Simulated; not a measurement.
# BeH2: a single-point run

Aim: a sound single-point run of BeH2. The structure is shown as the input types it. The cell is built on a prototype (fluorite) and needn't be the phase found in nature.

Method: density functional or hybrid calculation with the settings of its input, plane waves (as first typed).

## (1) The starting structure

Symmetry: Fm-3m, No. 225, cubic system. The conventional cell has a = 3.950 Å, b = 3.950 Å, c = 3.950 Å, α = 90.00°, β = 90.00°, γ = 90.00°. Be (site symmetry m-3m) is surrounded by 8 H at 1.71 Å. Around H (site symmetry -43m) lie 4 Be at 1.71 Å.

Structure file:

```cif
data_structure
_symmetry_space_group_name_H-M 'P 1'
_symmetry_Int_Tables_number 1
_cell_length_a 2.7930
_cell_length_b 2.7930
_cell_length_c 2.7930
_cell_angle_alpha 60.000
_cell_angle_beta 60.000
_cell_angle_gamma 60.000
_cell_volume 15.41
loop_
_atom_site_label
_atom_site_type_symbol
_atom_site_fract_x
_atom_site_fract_y
_atom_site_fract_z
_atom_site_occupancy
Be1 Be 0.00000 0.00000 0.00000 1
H1 H 0.25000 0.25000 0.25000 1
H2 H 0.75000 0.75000 0.75000 1
```

## (2) Running it

File input.yaml:

```yaml
crystal:
  lattice:
    - [0.0, 1.9749473526, 1.9749473526]
    - [1.9749473526, 0.0, 1.9749473526]
    - [1.9749473526, 1.9749473526, 0.0]
  atoms:
    - { symbol: Be, position: [0.0, 0.0, 0.0] }
    - { symbol: H, position: [0.25, 0.25, 0.25] }
    - { symbol: H, position: [0.75, 0.75, 0.75] }
kpoints:
  mp_grid: { grid: [8, 8, 8] }
hamiltonian:
  xc: pw91
scf:
  occupations: { method: fermi_dirac, width: 0.02 }
  n_extra_bands: 4
output:
  forces: true
  stress: true
  eigenvalues: true
```

Launch:

```
$ dft run input.yaml --threads 4 --pin off --max-ram 3686MiB --backend cpu --events-out ev --progress --plain --runs-dir out
```

What happens when this is run?

The program refused the input before any cycle. The line that matters: «line 13 column 7: hamiltonian.xc: unknown variant `pw91`, expected one of `lda`, `lda-pw`, `pw92`, `pbe`, `pbesol`, `rpbe`, `revpbe`, `blyp`, ...»

In the input, hamiltonian.xc is pw91. The method's name matches nothing in the program's list.

Remedy: set hamiltonian.xc to pbe. Any name on the list would pass the check; a listed functional of a like name need not be the same functional.

The run behind this (3 atoms in its input) lasted 0.03 s of wall time on 4 threads (processor not recorded). The program was a development build.
